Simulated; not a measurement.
# TaC: the cost of one run

Method: DFT PBE, scalar-relativistic, plane waves, PAW.

## Step 1: The system as given

It takes space group I-4m2 (No. 119, tetragonal). Conventional cell: a = 3.296 Å, b = 3.296 Å, c = 5.395 Å, α = 90.00°, β = 90.00°, γ = 90.00°. Ta (site symmetry -4m2) is surrounded by 4 C at 2.13 Å. C (site symmetry -4m2) is surrounded by 4 Ta at 2.13 Å.

As a file:

```cif
data_structure
_symmetry_space_group_name_H-M 'I-4m2'
_symmetry_Int_Tables_number 119
_cell_length_a 3.2961
_cell_length_b 3.2961
_cell_length_c 5.3951
_cell_angle_alpha 90.000
_cell_angle_beta 90.000
_cell_angle_gamma 90.000
_cell_volume 58.61
loop_
_atom_site_label
_atom_site_type_symbol
_atom_site_symmetry_multiplicity
_atom_site_Wyckoff_symbol
_atom_site_fract_x
_atom_site_fract_y
_atom_site_fract_z
_atom_site_occupancy
Ta1 Ta 2 d 0.50000 0.00000 0.25000 1
C1 C 2 b 0.50000 0.50000 0.00000 1
```

Recipe of the guess: random cell by space group and Wyckoff sites (I-4m2, No. 119). Lengths come from tabulated atomic sizes and are only a guess.

## Step 2: A first look at the guess

The input, input.yaml:

```yaml
crystal:
  lattice:
    - [-1.64805807, 1.64805807, 2.69755195]
    - [1.64805807, -1.64805807, 2.69755195]
    - [1.64805807, 1.64805807, -2.69755195]
  atoms:
    - { symbol: Ta, position: [0.25, 0.75, 0.5] }
    - { symbol: C, position: [0.5, 0.5, 0.0] }
basis:
  ecutwfc: 420
kpoints:
  mp_grid: { grid: [8, 8, 8] }
hamiltonian:
  xc: pbe
scf:
  occupations: { method: gaussian, width: 0.1 }
  lower_state_search: "off"
output:
  forces: true
  stress: true
  eigenvalues: true
```

The run is started by

```bash
> dft run input.yaml --threads 1 --pin off --max-ram 2560MiB --backend cpu --events-out ev --progress --plain --runs-dir out
```

**Question.** How long does this run take on 1 thread of Arm Neoverse V2, shared host, and how much memory does it need?

About 1.5 s, with a peak of 0.29 GiB.
